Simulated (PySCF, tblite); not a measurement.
# C7H10SeSi: geometry, infrared bands and NMR shifts

What infrared bands and NMR shifts should C7H10SeSi (`CC#C[Si@]1([SeH])CC=C1C`) show?

Programs: tblite 0.8.0 and PySCF 2.14.0, with density-fitted response routines of our own. Each step states its level of theory. These are calculated values for one molecule in the gas phase, unless marked as measured. Atoms count from 0, in the outputs and in this text.

### 1 Starting geometry

19 atoms, charge 0, multiplicity 1; geometry from: force field or distance geometry start.

Bonds of the start (Å): C0–C1 1.47, C1–C2 1.20, C2–Si3 1.84, Si3–Se4 2.28, Si3–C5 1.84, C5–C6 1.45, C6–C7 1.31, C7–C8 1.50, C7–Si3 1.78, C0–H9 1.11, C0–H10 1.12, C0–H11 1.09, Se4–H12 1.56, C5–H13 1.14, C5–H14 1.11, C6–H15 1.12, C8–H16 1.11, C8–H17 1.10, C8–H18 1.11.

### 2 Relaxing the molecule with GFN2-xTB

Job settings and geometry (Å):

```
{"job": {"kind": "relax", "xc": "GFN2-xTB", "basis": "xTB"}, "charge": 0, "multiplicity": 1}
C      3.626500     1.303900    -0.862200
C      2.378300     0.715400    -0.351000
C      1.386500     0.203500     0.101700
Si    -0.142400    -0.574700     0.772600
Se    -0.242500    -0.600700     3.047400
C     -0.648600    -2.128700    -0.081100
C     -1.799300    -1.422700    -0.613000
C     -1.653600    -0.219600    -0.103500
C     -2.497700     1.013700    -0.246900
H      3.810400     2.239900    -0.301600
H      4.499900     0.635700    -0.651400
H      3.571200     1.428100    -1.945400
H     -0.928900     0.717600     3.525300
H      0.128700    -2.360500    -0.880000
H     -0.844400    -2.986700     0.589300
H     -2.616500    -1.810400    -1.268900
H     -1.767300     1.840000    -0.140200
H     -3.046500     1.020800    -1.194600
H     -3.223800     0.994600     0.596000
```

Run with:

```console
OMP_NUM_THREADS=1 python probes_run.py task.json out
```

The driver reads the jobs from task.json and runs them one after another.

Log:

```text
step      E/eV     max force
  0    -676.42078    4.133
  1    -676.78933    2.242
  2    -676.87901    3.211
  3    -676.95580    2.120
  4    -677.02705    0.835
  5    -677.06342    0.546
  6    -677.11399    0.535
  7    -677.13672    0.460
  8    -677.15172    0.313
  9    -677.16243    0.308
 10    -677.17269    0.343
 11    -677.18118    0.274
 12    -677.18772    0.230
 13    -677.19230    0.171
 14    -677.19730    0.236
 15    -677.20346    0.270
 16    -677.20874    0.203
 17    -677.21200    0.129
 18    -677.21401    0.100
 19    -677.21543    0.111
 20    -677.21648    0.080
 21    -677.21715    0.055
 22    -677.21762    0.058
 23    -677.21810    0.058
 24    -677.21863    0.062
 25    -677.21912    0.050
 26    -677.21952    0.044
 27    -677.21988    0.053
 28    -677.22028    0.084
 29    -677.22070    0.083
 30    -677.22109    0.053
 31    -677.22143    0.059
 32    -677.22175    0.054
 33    -677.22207    0.071
 34    -677.22242    0.064
 35    -677.22279    0.050
 36    -677.22313    0.045
 37    -677.22342    0.040
 38    -677.22368    0.047
 39    -677.22402    0.050
 40    -677.22447    0.055
 41    -677.22500    0.064
 42    -677.22551    0.076
 43    -677.22597    0.080
 44    -677.22648    0.073
 45    -677.22710    0.053
 46    -677.22774    0.060
 47    -677.22836    0.063
 48    -677.22898    0.060
 49    -677.22966    0.064
 50    -677.23031    0.073
 51    -677.23086    0.079
 52    -677.23124    0.086
 53    -677.23182    0.056
 54    -677.23248    0.051
 55    -677.23355    0.062
 56    -677.23396    0.062
 57    -677.23462    0.066
 58    -677.23543    0.070
 59    -677.23608    0.091
 60    -677.23741    0.078
 61    -677.23829    0.061
 62    -677.23909    0.063
 63    -677.23970    0.065
 64    -677.24045    0.052
 65    -677.24078    0.042
 66    -677.24093    0.032
 67    -677.24107    0.030
 68    -677.24135    0.028
 69    -677.24169    0.036
 70    -677.24212    0.047
 71    -677.24259    0.058
 72    -677.24297    0.063
 73    -677.24339    0.042
 74    -677.24367    0.054
 75    -677.24393    0.049
 76    -677.24416    0.035
 77    -677.24433    0.025
 78    -677.24445    0.032
 79    -677.24455    0.023
 80    -677.24466    0.023
 81    -677.24476    0.025
 82    -677.24486    0.022
 83    -677.24499    0.022
 84    -677.24514    0.032
 85    -677.24527    0.026
 86    -677.24536    0.021
 87    -677.24541    0.015
 88    -677.24545    0.014
 89    -677.24548    0.012
 90    -677.24549    0.010
 91    -677.24551    0.010
 92    -677.24554    0.013
 93    -677.24558    0.019
 94    -677.24563    0.017
 95    -677.24567    0.012
 96    -677.24570    0.014
 97    -677.24573    0.016
 98    -677.24576    0.016
 99    -677.24580    0.014
100    -677.24584    0.013
101    -677.24591    0.020
102    -677.24602    0.029
103    -677.24616    0.032
104    -677.24631    0.029
105    -677.24643    0.025
106    -677.24651    0.059
107    -677.24657    0.029
108    -677.24664    0.021
109    -677.24657    0.061
110    -677.24675    0.021
111    -677.24680    0.018
112    -677.24692    0.025
113    -677.24715    0.044
114    -677.24742    0.044
115    -677.24779    0.040
116    -677.24801    0.034
117    -677.24818    0.050
118    -677.24835    0.041
119    -677.24858    0.043
120    -677.24891    0.175
121    -677.24961    0.059
122    -677.25006    0.046
123    -677.24862    0.285
124    -677.25065    0.022
125    -677.25091    0.023
126    -677.25088    0.154
127    -677.25139    0.020
128    -677.25151    0.025
129    -677.25168    0.044
130    -677.25175    0.026
131    -677.25186    0.016
132    -677.25194    0.015
133    -677.25207    0.016
134    -677.25214    0.016
135    -677.25221    0.021
136    -677.25225    0.024
137    -677.25230    0.028
138    -677.25236    0.017
139    -677.25243    0.023
140    -677.25255    0.030
141    -677.25268    0.029
142    -677.25286    0.022
143    -677.25295    0.027
144    -677.25307    0.024
145    -677.25316    0.023
146    -677.25323    0.016
147    -677.25326    0.014
148    -677.25329    0.012
149    -677.25333    0.012
150    -677.25337    0.012
151    -677.25340    0.011
152    -677.25344    0.011
153    -677.25347    0.012
154    -677.25349    0.012
155    -677.25351    0.012
156    -677.25352    0.009
```

Step by step: (not every step is listed)

```csv
step,energy from step 0 (eV),largest force (eV/Å)
0,0.0000,4.1327
1,-0.3685,2.2420
2,-0.4582,3.2110
3,-0.5350,2.1202
4,-0.6063,0.8355
5,-0.6426,0.5458
6,-0.6932,0.5354
7,-0.7159,0.4596
8,-0.7309,0.3132
22,-0.7968,0.0579
36,-0.8023,0.0446
50,-0.8095,0.0728
64,-0.8197,0.0523
78,-0.8237,0.0325
92,-0.8248,0.0134
106,-0.8257,0.0594
120,-0.8281,0.1751
134,-0.8314,0.0155
148,-0.8325,0.0121
151,-0.8326,0.0112
152,-0.8327,0.0112
153,-0.8327,0.0115
154,-0.8327,0.0124
155,-0.8327,0.0117
156,-0.8327,0.0094
```

Distances of close pairs at the start and the end, largest changes first:

```csv
bond,before (Å),after (Å),change (Å)
Se4–H12,1.561,1.433,-0.128
Si3–C7,1.783,1.904,+0.121
Si3–C5,1.844,1.926,+0.082
C5–C6,1.451,1.503,+0.052
C5–H13,1.138,1.088,-0.051
Si3–Se4,2.277,2.320,+0.042
C6–H15,1.117,1.080,-0.038
C0–H10,1.120,1.090,-0.030
```

The final coordinates are the input of the step that follows.

### 3 Infrared spectrum with GFN2-xTB

Job settings and geometry (Å):

```
{"job": {"kind": "ir", "xc": "GFN2-xTB", "basis": "xTB"}, "charge": 0, "multiplicity": 1}
C      3.684561     1.361274    -0.608821
C      2.442904     0.755199    -0.194150
C      1.402631     0.243175     0.137434
Si    -0.156959    -0.553825     0.711381
Se    -0.153545    -0.605953     3.030394
C     -0.719690    -2.195581    -0.123731
C     -1.917369    -1.437351    -0.622883
C     -1.803527    -0.186162    -0.170093
C     -2.699691     0.985151    -0.352885
H      3.838484     2.297065    -0.072277
H      4.513526     0.687609    -0.393205
H      3.660123     1.564111    -1.679061
H      0.433554     0.697225     3.137703
H     -0.084519    -2.577472    -0.920215
H     -0.976102    -3.027966     0.530647
H     -2.703083    -1.864600    -1.227400
H     -2.185243     1.769698    -0.907340
H     -3.598836     0.700709    -0.896999
H     -2.987023     1.396946     0.614041
```

Log:

```text
mode    cm-1     km/mol
  1      18.5      0.02
  2      41.9      0.33
  3      53.1      2.38
  4      57.7      8.80
  5      74.4      4.75
  6      88.1      2.07
  7     116.0      0.64
  8     184.4     13.08
  9     197.2     17.29
 10     231.4      0.80
 11     261.5     15.16
 12     305.3     12.84
 13     314.7      3.79
 14     316.4     15.07
 15     378.6     30.43
 16     507.9    140.23
 17     556.8     28.43
 18     592.7      6.10
 19     656.2     98.48
 20     743.4    128.52
 21     757.6     61.96
 22     817.9      0.37
 23     981.6      2.73
 24    1010.9      7.45
 25    1012.8      4.99
 26    1016.4      5.98
 27    1017.9     10.50
 28    1061.6      3.91
 29    1108.9      2.71
 30    1160.3      8.52
 31    1196.1     14.21
 32    1217.7      0.81
 33    1379.5      4.06
 34    1393.4      4.12
 35    1441.7      8.26
 36    1441.9      8.43
 37    1461.9      1.35
 38    1472.5      6.26
 39    1480.3      3.97
 40    1666.1      3.09
 41    2101.3    380.06
 42    2311.8    286.44
 43    2976.6     40.07
 44    2997.9     24.70
 45    2998.9     42.93
 46    3007.5     12.03
 47    3008.2     12.74
 48    3011.7     22.00
 49    3013.2     19.66
 50    3017.7     34.71
 51    3065.1    101.83
```

The strongest bands and the atoms that carry them (share of the mass-weighted mode):

```csv
cm⁻¹,km/mol,atoms
508,140.2,"Si3 48 %, C0 12 %"
656,98.5,"Si3 42 %, C5 17 %, C6 13 %"
743,128.5,"H13 35 %, C5 27 %, H14 15 %"
758,62.0,"C5 31 %, Si3 28 %, H14 17 %"
2101,380.1,H12 99 %
2312,286.4,"C1 53 %, C2 46 %"
2999,42.9,"H13 72 %, H14 14 %"
3065,101.8,H15 92 %
```

### 4 NMR shieldings: PBE0/pcSseg-1

Same as in step 3 but for these lines:

```diff
@@ -1,2 +1,2 @@
-{"job": {"kind": "ir", "xc": "GFN2-xTB", "basis": "xTB"}, "charge": 0, "multiplicity": 1}
+{"job": {"kind": "nmr", "xc": "PBE0", "basis": "pcSseg-1"}, "charge": 0, "multiplicity": 1}
 C      3.684561     1.361274    -0.608821
```

With the program's defaults for keys left out, this is: GIAO PBE0/pcSseg-1 NMR shielding, non-relativistic, gas phase.

Log:

```text
coarse grid: 74728 points
cycle   1  E = -2962.6413936792  dE =  1.407e-01  |g| = 8.305e-01  |ddm| = 4.456e+00
cycle   2  E = -2962.6314366226  dE =  9.957e-03  |g| = 6.685e-01  |ddm| = 1.201e+00
cycle   3  E = -2962.7151623126  dE = -8.373e-02  |g| = 2.107e-01  |ddm| = 7.865e-01
cycle   4  E = -2962.7238465829  dE = -8.684e-03  |g| = 1.087e-01  |ddm| = 2.415e-01
cycle   5  E = -2962.7267674930  dE = -2.921e-03  |g| = 2.113e-02  |ddm| = 9.710e-02
cycle   6  E = -2962.7268812470  dE = -1.138e-04  |g| = 5.543e-03  |ddm| = 2.775e-02
cycle   7  E = -2962.7268888682  dE = -7.621e-06  |g| = 1.130e-03  |ddm| = 6.981e-03
final grid: 157176 points
cycle   8  E = -2962.7269105622  dE =  2.448e-07  |g| = 1.521e-03  |ddm| = 4.462e-03
cycle   9  E = -2962.7269095990  dE =  9.632e-07  |g| = 2.452e-03  |ddm| = 4.070e-03
cycle  10  E = -2962.7269111423  dE = -1.543e-06  |g| = 2.996e-04  |ddm| = 2.506e-03
cycle  11  E = -2962.7269111652  dE = -2.290e-08  |g| = 3.833e-05  |ddm| = 3.203e-04
cycle  12  E = -2962.7269111654  dE = -2.483e-10  |g| = 1.758e-05  |ddm| = 4.031e-05
converged SCF energy = -2962.7269111654

GIAO shielding tensors (ppm)
atom      isotropic    diamagn.    paramagn.     s11        s22        s33       span
  0 C      180.977     252.047     -71.070    172.447    172.893    197.590     25.143
  1 C       69.922     276.558    -206.636    -23.356    -12.959    246.081    269.437
  2 C      101.298     257.221    -155.923      7.479     22.803    273.614    266.135
  3 Si     364.335     881.308    -516.972    303.833    382.714    406.459    102.626
  4 Se    2121.374    3002.414    -881.039   1881.564   2059.451   2423.108    541.544
  5 C      158.457     256.751     -98.294    147.409    152.018    175.943     28.534
  6 C       36.508     259.169    -222.661    -75.820     46.782    138.562    214.382
  7 C       22.702     264.610    -241.908    -70.260     10.183    128.182    198.442
  8 C      166.671     246.473     -79.802    153.185    158.900    187.928     34.743
  9 H       29.585      27.780       1.805     24.450     28.134     36.172     11.722
 10 H       29.555      26.574       2.981     24.434     27.904     36.328     11.894
 11 H       29.590      29.289       0.301     24.375     27.843     36.551     12.176
 12 H       31.225      31.528      -0.303     21.364     26.338     45.974     24.610
 13 H       29.634      32.614      -2.980     26.519     27.465     34.918      8.400
 14 H       29.712      31.223      -1.511     26.187     28.320     34.629      8.442
 15 H       24.849      33.542      -8.693     23.890     24.110     26.547      2.658
 16 H       29.868      30.477      -0.609     25.633     28.748     35.222      9.589
 17 H       29.882      28.244       1.638     25.841     28.187     35.617      9.776
 18 H       29.803      28.908       0.895     25.318     29.512     34.580      9.263
```

Run time: 52 s. Hardware: 1 thread of Arm Neoverse V2, shared host; peak memory 0.99 GiB.

The references, computed at this level on geometries of the same kind, shield at (ppm): 1H TMS 31.72, 13C TMS 186.9, 29Si TMS 349.2, 77Se Me2Se 1758. Their shielding less the atom's gives the shift. The references are single molecules in the gas phase. Atoms listed in one row are averaged.

```csv
atoms,environment,σ (ppm),δ (ppm)
C7,fully substituted alkene carbon,22.7,164.2
C6,alkene CH,36.5,150.4
C1,alkyne carbon,69.9,117.0
C2,alkyne carbon,101.3,85.6
C5,allylic sp3 CH2 bonded to Si,158.5,28.5
C8,allylic methyl carbon,166.7,20.3
C0,propargylic methyl carbon,181.0,5.9
H15,hydrogen on an alkene CH,24.85,6.87
"H9, H10, H11",hydrogen on a propargylic methyl carbon,29.58,2.14
H13,hydrogen on an allylic sp3 CH2 bonded to Si,29.63,2.08
H14,hydrogen on an allylic sp3 CH2 bonded to Si,29.71,2.01
"H16, H17, H18",hydrogen on an allylic methyl carbon,29.85,1.87
H12,hydrogen on a selenium bonded to Si,31.23,0.49
Si3,"silicon bonded to 3 C, Se, in a 4-membered ring",364.3,-15.2
Se4,"selenium bonded to Si, H",2121,-363
```

The run also stored atomic charges by several schemes (e):

```csv
atoms,Mulliken,IAO,Hirshfeld,ESP fit
C0,-0.16,-0.44,-0.09,-0.57
C1,-0.13,0.02,-0.02,0.31
C2,-0.41,-0.38,-0.19,-0.53
Si3,1.07,0.90,0.34,0.51
Se4,-0.43,-0.23,-0.10,-0.30
C5,-0.49,-0.53,-0.17,-0.47
C6,-0.11,-0.14,-0.04,-0.04
C7,-0.51,-0.25,-0.09,-0.02
C8,-0.15,-0.43,-0.12,-0.52
```

Mayer bond orders: C0–C1 1.18, C1–C2 2.49, C2–Si3 1.01, Si3–Se4 0.93, Si3–C5 0.90, C5–C6 1.02, C6–C7 1.80, C7–C8 1.05, C7–Si3 0.86.

Ring of atoms Si3, C5, C6, C7: NICS(0) -0.3, NICS(1) -2.7, NICS(1)zz 2.7 ppm (means of both faces).

### 5 What came out

| quantity | value |
| --- | --- |
| strongest single infrared mode (GFN2-xTB) | 2101 cm⁻¹, 380 km/mol |
| zero-point energy (GFN2-xTB) | 87.6 kcal/mol |
| 13C shifts against TMS (PBE0/pcSseg-1) | 164.2, 150.4, 117.0, 85.6, 28.5, 20.3, 5.9 ppm |
| 1H shifts against TMS (PBE0/pcSseg-1, means over atoms taken as alike) | 6.87, 2.14, 2.08, 2.01, 1.87, 0.49 ppm |
| 29Si shifts against TMS (PBE0/pcSseg-1) | -15.2 ppm |
| 77Se shifts against Me2Se (PBE0/pcSseg-1) | -363 ppm |

In words: The optimisation took 156 steps and gained 0.833 eV; among the close pairs (by a distance rule), Se4–H12 changed most, from 1.561 to 1.433 Å. All 51 modes are real, so the xTB geometry is a minimum. The strongest single mode, at 2101 cm⁻¹, moves mainly H12. Unscaled tight-binding wavenumbers are off by several per cent, some by more. Its intensities can rank the bands wrongly. H15 (hydrogen on an alkene CH) lies farthest downfield among hydrogen, at 6.87 ppm; attached to an sp2 carbon and in the plane of the double bond. At PBE0/pcSseg-1: The largest span, 542 ppm, is at Se4, where the paramagnetic term is -881 ppm. Spin-orbit coupling is left out, which matters for shieldings and couplings at and beside the heavy atoms.
